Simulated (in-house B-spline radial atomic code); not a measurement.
# Bh⁺: ionisation energy by several methods

One table from this session's results is given with a row withheld; the runs are named, their logs left out.

Method: non-relativistic, several functionals, spin-polarised; spherical all-electron atom at the radial basis limit. Code: in-house B-spline radial atomic code version 1.

### Starting point

* element: bohrium (Z = 107)
* charge: +1
* electrons: 106
* configuration: [Rn] 5f14 6d4 7s2
* nucleus: point

Outer shells as boxes (Hund's rule):

[Rn] 5f14 6d4 7s2
```
[Rn] core
5f [↑↓][↑↓][↑↓][↑↓][↑↓][↑↓][↑↓]
6d [↑ ][↑ ][↑ ][↑ ][  ]
7s [↑↓]
```

Where spins are not typed, each open shell is filled with up spins first.

Set-up of the first run:

Input settings:

```ini
Z = 107
electrons = 106.0
configuration = [Rn] 5f14 6d4 7s2
hamiltonian = nr
method = b88,p86
spin_polarised = True
```

Steps of the session up to this table: BP86, a GGA; Hartree-Fock; SCAN, a meta-GGA; LDA (PW92); OLYP, a GGA.

One table of the session follows, with a row left open; its other results are not shown here.

| method | ΔSCF (eV) |
| --- | --- |
| LDA (PW92) | 13.860 |
| BP86 | 13.646 |
| OLYP | 13.411 |
| SCAN | ? |
| Hartree-Fock | 11.914 |

**Question.** Estimate the row for SCAN.

The run gave: ΔSCF (eV): 13.222. In the column «ΔSCF (eV)» it lies between Hartree-Fock (11.914) and OLYP (13.411).

Caveats from the session: These runs leave out relativity, which matters at this nuclear charge.

Cost: 5 timed runs behind this took 0.36 to 0.72 s of wall time each (median 0.41 s), on one thread (processor not recorded).
